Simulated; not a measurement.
# CH3BN2O: two geometries relaxed

Aim: relax the geometries before and after the inversion of the pyramid at N1, and see whether they are two minima and how far apart in energy. SMILES of the start: NB1N=C1O.

All numbers below are computed with an electronic-structure code (RKS r2SCAN-D4/6-31G).

### 1 The starting structure

Bond lengths: N1–B2 1.456 Å, B2–N3 1.425 Å, B2–C4 1.450 Å, N3–C4 1.274 Å, C4–O5 1.439 Å, N1–H6 1.073 Å, N1–H7 1.057 Å, O5–H8 1.012 Å. Angles: N1–B2–N3 150.9°, N1–B2–C4 156.2°, N3–B2–C4 52.6°, B2–N1–H6 110.4°, B2–N1–H7 108.7°, H6–N1–H7 103.3°, B2–N3–C4 64.7°, B2–C4–N3 62.7°, B2–C4–O5 143.6°, N3–C4–O5 153.7°, C4–O5–H8 115.4°.

Structure file:

```xyz
8

N    -0.3458    1.8212   -0.1359
B     0.3409    0.5516    0.0567
N     1.5383   -0.2137    0.1580
C     0.4576   -0.8884    0.1809
O    -0.2991   -2.1114    0.2411
H    -0.5328    1.9906   -1.1786
H    -1.3161    1.7483    0.2762
H     0.2491   -2.9553    0.3458
```

### 2 End point A

Contents of input.yaml:

```yaml
crystal:
  periodic: [false, false, false]
  atoms:
    - { symbol: "N", position_ang: [-0.3458, 1.8212, -0.1359] }
    - { symbol: B, position_ang: [0.3409, 0.5516, 0.0567] }
    - { symbol: "N", position_ang: [1.5383, -0.2137, 0.158] }
    - { symbol: C, position_ang: [0.4576, -0.8884, 0.1809] }
    - { symbol: O, position_ang: [-0.2991, -2.1114, 0.2411] }
    - { symbol: H, position_ang: [-0.5328, 1.9906, -1.1786] }
    - { symbol: H, position_ang: [-1.3161, 1.7483, 0.2762] }
    - { symbol: H, position_ang: [0.2491, -2.9553, 0.3458] }
basis:
  gaussian: { orbitals: "6-31G" }
hamiltonian:
  xc: r2scan
  dispersion: d4
relax:
  f_tol: 0.015
  max_steps: 40
output:
  orbitals: {}
```

On the command line:

```bash
> dft run input.yaml --threads 1 --pin off --max-ram 2048MiB --backend cpu --events-out ev --progress --plain --runs-dir out
```

Standard output, cut to the lines that bear on the results:

```text
Warning: RAYON_NUM_THREADS=1 ignored (pool sized by the plan → 1); use --threads N
[...]
Functional definition: r2SCAN
[...]
749 factors; integrals over basis functions are off by at most 1.5e-4 eV
[...]
mean field -6781.03071564 eV, -249.1982824521 hartree, gradient 5.8e-5 eV, S^2 0.000000; 0 other end points of the search recorded, 0 dependent functions left out
[...]
reference -6781.03072127 eV, -249.1982826589 hartree; 18, 18 occupied and 33, 33 virtual orbitals, 749 factors
relax step   1: F+E_penalty+E_count = -6781.06229589 eV  Δ(F+E_penalty+E_count) = +0.000e0 eV  max|allowed force component| = 6.659e0 eV/Å  Δτ_max = 0.0000 Å  (25 SCF iters, accepted)
[...]
relax step   3: F+E_penalty+E_count = -6782.38267944 eV  Δ(F+E_penalty+E_count) = -5.680e-1 eV  max|allowed force component| = 1.166e0 eV/Å  Δτ_max = 0.1948 Å  (34 SCF iters, accepted)
[...]
relax step   5: F+E_penalty+E_count = -6782.78732596 eV  Δ(F+E_penalty+E_count) = -1.830e-1 eV  max|allowed force component| = 6.496e-1 eV/Å  Δτ_max = 0.1958 Å  (30 SCF iters, accepted)
[...]
relax step   7: F+E_penalty+E_count = -6782.85135580 eV  Δ(F+E_penalty+E_count) = -8.095e-3 eV  max|allowed force component| = 6.622e-2 eV/Å  Δτ_max = 0.0442 Å  (28 SCF iters, accepted)
[...]
relax step   8: F+E_penalty+E_count = -6782.85191665 eV  Δ(F+E_penalty+E_count) = -5.609e-4 eV  max|allowed force component| = 1.599e-2 eV/Å  Δτ_max = 0.0179 Å  (29 SCF iters, accepted)
[...]
relax step   9: F+E_penalty+E_count = -6782.85194590 eV  Δ(F+E_penalty+E_count) = -2.925e-5 eV  max|allowed force component| = 5.492e-3 eV/Å  Δτ_max = 0.0029 Å  (23 SCF iters, accepted)
749 factors; integrals over basis functions are off by at most 1.5e-4 eV
mean field -6782.82059618 eV, -249.2640593486 hartree, gradient 1.3e-5 eV, S^2 0.000000; 1 other end points of the search recorded, 0 dependent functions left out
[...]
reference -6782.82060183 eV, -249.2640595562 hartree; 18, 18 occupied and 33, 33 virtual orbitals, 749 factors
Total energy: -6782.85195155 eV, -249.2652116373 hartree
Atom 0 at    -0.498270     1.693827    -0.258806 Å, force     0.001223    -0.000020     0.000313 eV/Å
Atom 1 at     0.033916     0.422811    -0.119155 Å, force     0.001349    -0.002226    -0.000290 eV/Å
Atom 2 at     1.243942    -0.435901    -0.301240 Å, force     0.003280     0.001283    -0.000667 eV/Å
Atom 3 at     0.150650    -1.009162     0.194203 Å, force    -0.005492     0.000004    -0.001152 eV/Å
Atom 4 at    -0.114265    -2.269312     0.588189 Å, force    -0.001274     0.001342     0.002296 eV/Å
Atom 5 at     0.042431     2.464964    -0.623863 Å, force    -0.000547     0.000017     0.000518 eV/Å
Atom 6 at    -1.448088     1.920078    -0.006023 Å, force    -0.001243     0.001358    -0.000210 eV/Å
Atom 7 at     0.681785    -2.844405     0.470895 Å, force     0.002705    -0.001759    -0.000809 eV/Å
Dipole moment:    -0.232433     0.292796     0.003549 e Å
```

Run time: 28 s. Hardware: 1 thread of Arm Neoverse V2, shared host; peak memory 0.17 GiB.

Step by step:

```
step  energy from step 1 (eV)  largest force component (eV/Å)
   1                   0.0000                          6.6589
   2                  -0.7524                          3.0583
   3                  -1.3204                          1.1655
   4                  -1.5421                          1.0199
   5                  -1.7250                          0.6496
   6                  -1.7810                          0.3848
   7                  -1.7891                          0.0662
   8                  -1.7896                          0.0160
   9                  -1.7896                          0.0055
```

Step 1 is the start.

After: Bond lengths: N1–B2 1.385 Å, B2–N3 1.495 Å, B2–C4 1.470 Å, N3–C4 1.330 Å, C4–O5 1.347 Å, N1–H6 1.010 Å, N1–H7 1.009 Å, O5–H8 0.989 Å. Angles: N1–B2–N3 145.7°, N1–B2–C4 161.0°, N3–B2–C4 53.3°, B2–N1–H6 122.1°, B2–N1–H7 122.9°, H6–N1–H7 115.1°, B2–N3–C4 62.4°, B2–C4–N3 64.3°, B2–C4–O5 163.3°, N3–C4–O5 132.4°, C4–O5–H8 110.6°.

### 3 Relaxing end B

The second end starts from a geometry with the move made by hand.

Changes to input.yaml since step 2:

```diff
@@ -8,4 +8,4 @@
     - { symbol: O, position_ang: [-0.2991, -2.1114, 0.2411] }
-    - { symbol: H, position_ang: [-0.5328, 1.9906, -1.1786] }
-    - { symbol: H, position_ang: [-1.3161, 1.7483, 0.2762] }
+    - { symbol: H, position_ang: [0.29465, 2.52014, -0.63809] }
+    - { symbol: H, position_ang: [-0.50167, 2.26951, 0.80821] }
     - { symbol: H, position_ang: [0.2491, -2.9553, 0.3458] }
@@ -19,3 +19 @@
   max_steps: 40
-output:
-  orbitals: {}
```

On the command line:

```bash
> dft run input.yaml --threads 1 --pin off --max-ram 2048MiB --backend cpu --events-out ev --progress --plain --runs-dir out
```

Standard output, cut to the lines that bear on the results:

```text
Warning: RAYON_NUM_THREADS=1 ignored (pool sized by the plan → 1); use --threads N
[...]
[... 1 set-up line as earlier in the session ...]
[...]
749 factors; integrals over basis functions are off by at most 1.6e-4 eV
[...]
mean field -6781.07677339 eV, -249.1999750433 hartree, gradient 4.1e-5 eV, S^2 0.000000; 0 other end points of the search recorded, 0 dependent functions left out
[...]
reference -6781.07677907 eV, -249.1999752518 hartree; 18, 18 occupied and 33, 33 virtual orbitals, 749 factors
relax step   1: F+E_penalty+E_count = -6781.10821670 eV  Δ(F+E_penalty+E_count) = +0.000e0 eV  max|allowed force component| = 6.760e0 eV/Å  Δτ_max = 0.0000 Å  (25 SCF iters, accepted)
[...]
relax step   3: F+E_penalty+E_count = -6782.51876718 eV  Δ(F+E_penalty+E_count) = -5.682e-1 eV  max|allowed force component| = 2.164e0 eV/Å  Δτ_max = 0.1948 Å  (34 SCF iters, accepted)
[...]
reference -6782.82059062 eV, -249.2640591445 hartree; 18, 18 occupied and 33, 33 virtual orbitals, 749 factors
Total energy: -6782.85193965 eV, -249.2652111999 hartree
Atom 0 at    -0.046567     1.897049     0.060578 Å, force     0.003857    -0.003531    -0.001568 eV/Å
Atom 1 at     0.294092     0.554528     0.048024 Å, force    -0.011709     0.013690     0.003531 eV/Å
Atom 2 at     1.340614    -0.448736    -0.313892 Å, force     0.010910    -0.010531    -0.003601 eV/Å
Atom 3 at     0.216242    -0.902100     0.233607 Å, force    -0.003472     0.001131     0.001815 eV/Å
Atom 4 at    -0.203743    -2.142004     0.549165 Å, force     0.001090     0.000450    -0.000561 eV/Å
Atom 5 at     0.576009     2.610732    -0.290519 Å, force    -0.000357     0.003876    -0.000238 eV/Å
Atom 6 at    -0.926917     2.236258     0.417200 Å, force    -0.000367    -0.003431     0.000668 eV/Å
Atom 7 at     0.484250    -2.812076     0.312557 Å, force     0.000048    -0.001654    -0.000047 eV/Å
Dipole moment:    -0.183179     0.321495     0.048265 e Å
```

Run time: 28 s. Hardware: 1 thread of Arm Neoverse V2, shared host; peak memory 0.21 GiB.

Relaxation path:

| step | energy from step 1 (eV) | largest force component (eV/Å) |
| --- | --- | --- |
| 1 | 0.0000 | 6.7596 |
| 2 | -0.8423 | 2.7324 |
| 3 | -1.4105 | 2.1640 |
| 4 | -1.6865 | 0.7597 |
| 5 | -1.7311 | 0.4760 |
| 6 | -1.7422 | 0.2201 |
| 7 | -1.7436 | 0.0289 |
| 8 | -1.7437 | 0.0191 |
| 9 | -1.7437 | 0.0137 |

Step 1 is the start.

After: Bond lengths: N1–B2 1.385 Å, B2–N3 1.494 Å, B2–C4 1.470 Å, N3–C4 1.330 Å, C4–O5 1.347 Å, N1–H6 1.010 Å, N1–H7 1.009 Å, O5–H8 0.989 Å. Angles: N1–B2–N3 145.6°, N1–B2–C4 161.1°, N3–B2–C4 53.3°, B2–N1–H6 122.0°, B2–N1–H7 122.9°, H6–N1–H7 115.0°, B2–N3–C4 62.4°, B2–C4–N3 64.3°, B2–C4–O5 163.4°, N3–C4–O5 132.4°, C4–O5–H8 110.5°.

### 4 What came out

| quantity | value |
| --- | --- |
| end A | 8 moves, 1.790 eV lower |
| end B | 8 moves, 1.744 eV lower |
| largest difference between the ends | 0.00 Å |
| end B relative to end A | +0.000 eV |

In words: The two relaxations end at one structure, within 0.00 Å: no second minimum was found from this start, which doesn't rule one out. The basis is very small, so the numbers are rough.
